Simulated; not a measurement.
# Ta2CN: the cost of one run

Method: DFT PBE, scalar-relativistic, plane waves, PAW.

## Step 1: The system as given

Symmetry: P4/mmm, No. 123, tetragonal system. Conventional cell: a = 3.077 Å, b = 3.077 Å, c = 5.923 Å, α = 90.00°, β = 90.00°, γ = 90.00°. Ta (site symmetry 4mm) has 4 C at 2.55 Å and 1 Ta at 2.65 Å and 4 N at 2.72 Å in its first shell of neighbours. C (site symmetry 4/mmm) has 8 Ta at 2.55 Å in its first shell of neighbours. Around N (site symmetry 4/mmm) lie 8 Ta at 2.72 Å.

As a file:

```cif
data_structure
_symmetry_space_group_name_H-M 'P 1'
_symmetry_Int_Tables_number 1
_cell_length_a 3.0766
_cell_length_b 3.0766
_cell_length_c 5.9228
_cell_angle_alpha 90.000
_cell_angle_beta 90.000
_cell_angle_gamma 90.000
_cell_volume 56.06
loop_
_atom_site_label
_atom_site_type_symbol
_atom_site_fract_x
_atom_site_fract_y
_atom_site_fract_z
_atom_site_occupancy
Ta1 Ta 0.50000 0.50000 0.22388 1
Ta2 Ta 0.50000 0.50000 0.77612 1
C1 C 0.00000 0.00000 0.00000 1
N1 N 0.00000 0.00000 0.50000 1
```

Recipe of the guess: species swapped into a database cell of HfInNi2 (P4/mmm, No. 123), with C on the Hf sites, N on the In sites and Ta on the Ni sites. Lengths come from tabulated atomic sizes and are only a guess.

## Step 2: Probe: one point on a coarse mesh

Input file input.yaml:

```yaml
crystal:
  lattice:
    - [3.07659988, 0.0, 0.0]
    - [0.0, 3.07659988, 0.0]
    - [0.0, 0.0, 5.92278181]
  atoms:
    - { symbol: Ta, position: [0.5, 0.5, 0.223877] }
    - { symbol: Ta, position: [0.5, 0.5, 0.776123] }
    - { symbol: C, position: [0.0, 0.0, 0.0] }
    - { symbol: "N", position: [0.0, 0.0, 0.5] }
basis:
  ecutwfc: 420
kpoints:
  mp_grid: { grid: [6, 6, 4] }
hamiltonian:
  xc: pbe
scf:
  occupations: { method: gaussian, width: 0.1 }
  lower_state_search: "off"
output:
  forces: true
  stress: true
  eigenvalues: true
```

Launch:

```console
$ dft run input.yaml --threads 1 --pin off --max-ram 2560MiB --backend cpu --events-out ev --progress --plain --runs-dir out
```

What time and memory should one allow on 1 thread of AMD EPYC (Zen 3), shared host?

About 4.2 s, with a peak of 0.35 GiB.
